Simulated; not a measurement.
# One shape, several levels: SnS (SMILES [S][Sn])

Aim: a comparison of 6 runs (B3LYP/STO-3G, UPBE/STO-3G, UPBE0/STO-3G, UMP2/STO-3G, CCSDT(Q)/STO-3G, CCSDT/STO-3G) of SnS. 

The calculation is run with an electronic-structure code.

## Step 1: The molecule

SnS: 2 atoms, total charge 0, spin state singlet. As SMILES, `[S][Sn]`. The Sn2–S1 distance was set to 2.761 Å, away from the relaxed value.

Bond lengths: S1–Sn2 2.761 Å.

## Step 2: The energy at B3LYP/STO-3G (run 1)

Contents of run.yaml:

```yaml
crystal:
  periodic: [false, false, false]
  atoms:
    - symbol: S
      position_ang: [0.000000, 0.000000, -0.552274]
    - symbol: Sn
      position_ang: [0.000000, 0.000000, 2.209026]
basis:
  gaussian: {orbitals: STO-3G}
hamiltonian: {xc: {name: B3LYP}}
accuracy: high
```

Launch:

```bash
$ dft run run.yaml --threads 1 --pin off --max-ram 2610MiB --events-out events.jsonl --progress --plain --runs-dir runs
```

Log:

```text
Warning: RAYON_NUM_THREADS=1 ignored (pool sized by the plan → 1); use --threads N
Functional definition: B3LYP
  name "B3LYP"
  parameter a0 = 0.2
  parameter ax = 0.72
  parameter ac = 0.81
  exchange = (1 - a0 - ax)*slater_x + ax*b88_x + a0*exact_x
  correlation = (1 - ac)*vwn_rpa_c + ac*lyp_c
622 factors; integrals over basis functions are off by at most 1.1e-8 eV
mean field evaluation 1: about -173028.5061 eV, gradient 3.1e1 eV
mean field evaluation 2: about -172933.8095 eV, gradient 7.1e1 eV
mean field evaluation 4: about -173023.1839 eV, gradient 3.5e1 eV
mean field evaluation 8: about -173036.7189 eV, gradient 3.0e-4 eV
mean field -173036.71888435 eV, -6358.9821304992 hartree, gradient 4.7e-9 eV, S^2 0.000000; 0 other end points of the search recorded, 0 dependent functions left out
reference -173036.71891106 eV, -6358.9821314809 hartree; 33, 33 occupied and 3, 3 virtual orbitals, 622 factors
Total energy: -173036.71891106 eV, -6358.9821314809 hartree
```

Run time: 2 s. Hardware: 1 thread of Arm Neoverse V1, shared host; peak memory 0.11 GiB.

## Step 3: A single-point energy at UPBE/STO-3G (run 2)

Contents of run.yaml:

```yaml
crystal:
  periodic: [false, false, false]
  atoms:
    - {symbol: S, position_ang: [0.000000, 0.000000, -0.552274]}
    - {symbol: Sn, position_ang: [0.000000, 0.000000, 2.209026]}
basis:
  gaussian:
    orbitals: STO-3G
magnetization:
  spin_polarized: true
hamiltonian:
  xc: {name: PBE}
accuracy: high
```

Launch:

```bash
$ dft run run.yaml --threads 1 --pin off --max-ram 2610MiB --events-out events.jsonl --progress --plain --runs-dir runs
```

Log:

```text
Warning: RAYON_NUM_THREADS=1 ignored (pool sized by the plan → 1); use --threads N
Functional definition: PBE
  name "PBE"
  parameter kappa = 0.804
  parameter beta = 0.06672455060314922
  exchange = pbe_x(kappa = kappa, mu = beta*pi^2/3)
  correlation = pbe_c(beta = beta)
622 factors; integrals over basis functions are off by at most 1.1e-8 eV
mean field evaluation 1: about -173008.5505 eV, gradient 2.1e1 eV
mean field evaluation 2: about -172908.8159 eV, gradient 4.7e1 eV
mean field evaluation 4: about -172997.2125 eV, gradient 2.5e1 eV
mean field evaluation 8: about -173015.7943 eV, gradient 1.5e-1 eV
mean field evaluation 16: about -173015.8111 eV, gradient 9.7e-1 eV
mean field evaluation 32: about -173015.7594 eV, gradient 2.9e-1 eV
mean field evaluation 64: about -173015.7594 eV, gradient 2.9e-1 eV
mean field -173015.82785470 eV, -6358.2143993202 hartree, gradient 4.2e-8 eV, S^2 0.356631; 6 other end points of the search recorded, 0 dependent functions left out
reference -173015.82785646 eV, -6358.2143993846 hartree; 33, 33 occupied and 3, 3 virtual orbitals, 622 factors
Total energy: -173015.82785646 eV, -6358.2143993846 hartree
```

It took 7.2 s on 1 thread of Arm Neoverse V1, shared host; peak memory 0.13 GiB.

Runs 3 to 5 aren't shown in full; the table further down has their settings and results.

## Step 4: The energy at CCSDT/STO-3G (run 6)

Contents of input.yaml:

```yaml
crystal:
  periodic: [false, false, false]
  atoms:
    - {symbol: S, position_ang: [0.000000, 0.000000, -0.552274]}
    - {symbol: Sn, position_ang: [0.000000, 0.000000, 2.209026]}
basis:
  gaussian:
    orbitals: STO-3G
correlation:
  method: ccsdt
  frozen_orbitals: {S: 5, Sn: 18}
accuracy: high
scf:
  omitted_lower_state_checks: [cluster_reference, increment]
```

Launch:

```bash
$ dft run input.yaml --threads 1 --pin off --max-ram 2610MiB --events-out events.jsonl --progress --plain --runs-dir runs
```

Log:

```text
Warning: RAYON_NUM_THREADS=1 ignored (pool sized by the plan → 1); use --threads N
[... 15 lines left out ...]
23 core orbitals not correlated: weight in the atoms' cores, before any rotation towards them, 1.000 or more for the frozen orbitals, at most 0.000 for the correlated occupied ones
[... 36 lines left out ...]
Total energy: -172968.23249364 eV, -6356.4653020625 hartree
Checks for a lower state left out: cluster_reference, increment
```

It took 2.2 s on 1 thread of Arm Neoverse V1, shared host; peak memory 0.097 GiB.

## Step 5: All runs side by side

```
run            level  frozen core orbitals   energy (Eh)  wall time
  1     B3LYP/STO-3G                     –  -6358.982131        2 s
  2      UPBE/STO-3G                     –  -6358.214399      7.2 s
  3     UPBE0/STO-3G                     –  -6358.585516       31 s
  4      UMP2/STO-3G                    23  -6356.416067      7.2 s
  5  CCSDT(Q)/STO-3G                    23  -6356.498745      2.8 s
  6     CCSDT/STO-3G                    23  -6356.465302      2.2 s
```

## Step 6: Outcome

| quantity | value |
| --- | --- |
| run 6: total energy | -6356.46530 Eh |
| run 6: correlation energy (23 core orbitals frozen) | -154.0 mEh |
| run 6: T1 diagnostic | 0.126 |

Totals of different functionals can't be ranked against each other. In runs 5, 6 the T1 diagnostic is large, so a single reference may not serve. In runs 1, 2, 3, 4, 5, 6 relativity is left out where basis or elements ask for it. Spin contamination of the reference: run 4 ⟨S²⟩ = 1.14, run 3 ⟨S²⟩ = 0.79, run 2 ⟨S²⟩ = 0.36. All runs together took 52 s, the longest 31 s.
